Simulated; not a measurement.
**SiCl3 (element-swapped structure): how the settings move a single-point run**

How sensitive is a single-point run of SiCl3 (element-swapped structure) to its settings? A reference run comes first, then four runs with altered input.

Method: reference: DFT r2SCAN, plane waves, PAW, scalar-relativistic, no spin polarisation.

## (1) The starting structure

Symmetry: R-3, No. 148, trigonal system. The conventional cell has a = 6.224 Å, b = 6.224 Å, c = 19.353 Å, α = 90.00°, β = 90.00°, γ = 120.00°. Cl (site symmetry 1) is surrounded by 1 Si at 2.11 Å. Si (site symmetry 3) is surrounded by 1 Si at 2.03 Å and 3 Cl at 2.11 Å.

As a file:

```
Cl Si
1.0
     6.22381    0.00000    0.00000
    -3.11190    5.38998    0.00000
    -3.11190    1.79666    6.45097
Cl Si
6 2
Cartesian
  0.9783 1.7583 1.6601
  1.1000 5.3580 1.6601
  -2.0783 3.6636 1.6601
  -0.9783 5.4283 4.7909
  -1.1000 1.8286 4.7909
  2.0783 3.5230 4.7909
  -3.1119 5.3900 1.0164
  3.1119 1.7967 5.4346
```

## (2) Reference

The input, input.yaml:

```yaml
crystal:
  lattice:
    - [6.223808, 0.0, 0.0]
    - [-3.111904, 5.389976, 0.0]
    - [-3.111904, 1.796659, 6.450967]
  atoms:
    - { symbol: Cl, position: [0.40607, 0.24044, 0.25734] }
    - { symbol: Cl, position: [0.75956, 0.90829, 0.25734] }
    - { symbol: Cl, position: [0.09171, 0.59393, 0.25734] }
    - { symbol: Cl, position: [0.59393, 0.75956, 0.74266] }
    - { symbol: Cl, position: [0.24044, 0.09171, 0.74266] }
    - { symbol: Cl, position: [0.90829, 0.40607, 0.74266] }
    - { symbol: Si, position: [0.05252, 0.94748, 0.15756] }
    - { symbol: Si, position: [0.94748, 0.05252, 0.84244] }
  symmetry: { tolerance: 0.0003 }
kpoints:
  mp_grid: { grid: [4, 4, 4], shift: [0, 0, 0] }
magnetization:
  spin_polarized: false
scf:
  occupations: { method: fermi_dirac }
hamiltonian:
  pseudopotentials: { kind: paw }
  xc: r2scan
basis:
  ecutwfc: 500
output:
  forces: true
  stress: true
  eigenvalues: true
```

Started as:

```sh
> dft run input.yaml --threads 1 --pin off --max-ram 2560MiB --backend cpu --events-out ev --progress --plain --runs-dir out
```

## (3) Variant: lower_state_search light

Changes to input.yaml since step 2:

```diff
@@ -21,2 +21,3 @@
   occupations: { method: fermi_dirac }
+  lower_state_search: light
 hamiltonian:
```

## (4) Variant: mp_grid.grid [3, 3, 3], xc_grid 3

Changes to input.yaml since step 2:

```diff
@@ -16,3 +16,3 @@
 kpoints:
-  mp_grid: { grid: [4, 4, 4], shift: [0, 0, 0] }
+  mp_grid: { grid: [3, 3, 3], shift: [0, 0, 0] }
 magnetization:
@@ -26,2 +26,3 @@
   ecutwfc: 500
+  xc_grid: 3
 output:
```

## (5) Changing settings: mp_grid.grid [5, 5, 5], dispersion d3bjatm

Changes to input.yaml since step 2:

```diff
@@ -16,3 +16,3 @@
 kpoints:
-  mp_grid: { grid: [4, 4, 4], shift: [0, 0, 0] }
+  mp_grid: { grid: [5, 5, 5], shift: [0, 0, 0] }
 magnetization:
@@ -24,2 +24,3 @@
   xc: r2scan
+  dispersion: d3bjatm
 basis:
```

## (6) The same system, input altered

Changes to input.yaml since step 2:

```diff
@@ -21,2 +21,3 @@
   occupations: { method: fermi_dirac }
+  max_iter: 80
 hamiltonian:
@@ -24,2 +25,3 @@
   xc: r2scan
+  hubbard: { sites: [{ species: Cl, l: p, u_eff: 40.0 }] }
 basis:
```

(Steps that only read results are left out.)

What does the calculation give? Wanted: for each run, ending; energy change; pressure; gap; force.

The runs gave:

| run | ending | energy change | pressure (GPa) | gap (eV) | force (eV/Å) | cycles | time |
| --- | --- | --- | --- | --- | --- | --- | --- |
| reference | converged | 0 | -0.6 | 5.19 | 6.50 | 7 | 22 s |
| 1: lower_state_search light | converged | 0.0 meV/atom | -0.6 | 5.19 | 6.50 | 7 | 20 s |
| 2: mp_grid.grid [3, 3, 3], xc_grid 3 | converged | 0.0 meV/atom | -0.6 | 5.29 | 6.50 | 7 | 10 s |
| 3: mp_grid.grid [5, 5, 5], dispersion d3bjatm | converged | -78.9 meV/atom (offset of the dispersion model) | -1.0 | 5.23 | 6.51 | 7 | 26 s |
| 4: hubbard.sites [{species: Cl, l: p, u_eff: 40.0}] | converged | +5.38 eV/atom (U changed: no physical gain or loss) | 0.1 | 9.85 | 9.54 | 7 | 24 s |

Residual by cycle in the longest SCF loop of each run; runs are numbered as in the table. The quantity is the density residual dr2, in eV.

```csv
cycle,reference,run 1,run 2,run 3,run 4
1,0.0628,0.0628,0.0628,0.0634,18.4
2,0.0141,0.0141,0.0141,0.014,4.63
3,6.8e-4,6.8e-4,6.9e-4,7.6e-4,0.055
4,3.0e-5,3.0e-5,3.0e-5,3.0e-5,0.00211
5,3.2e-6,3.2e-6,3.2e-6,3.0e-6,1.9e-5
6,1.6e-7,1.6e-7,1.6e-7,1.6e-7,5.6e-7
7,4.6e-9,4.6e-9,4.8e-9,4.3e-9,1.3e-8
```

What this shows: Of the converged runs whose energies compare with the reference's, none moves it noticeably. A changed U is a change of model: its shifts are not errors of convergence. Of the variants the dearest is «mp_grid.grid [5, 5, 5], dispersion d3bjatm» (26 s), the cheapest «mp_grid.grid [3, 3, 3], xc_grid 3» (10 s), on a shared host.

The reference is no final answer either: the cell is far from equilibrium (forces up to 6.5 eV/Å), so its values aren't those of the relaxed material; the structure is made up and not relaxed.

Timing: 5 timed runs behind this (inputs of 8 atoms) took 10 to 26 s of wall time each (median 22 s), on one thread of Intel Xeon Platinum 8259CL (Skylake/Cascade Lake). The machines were shared, so the times are rough. The program was a development build.
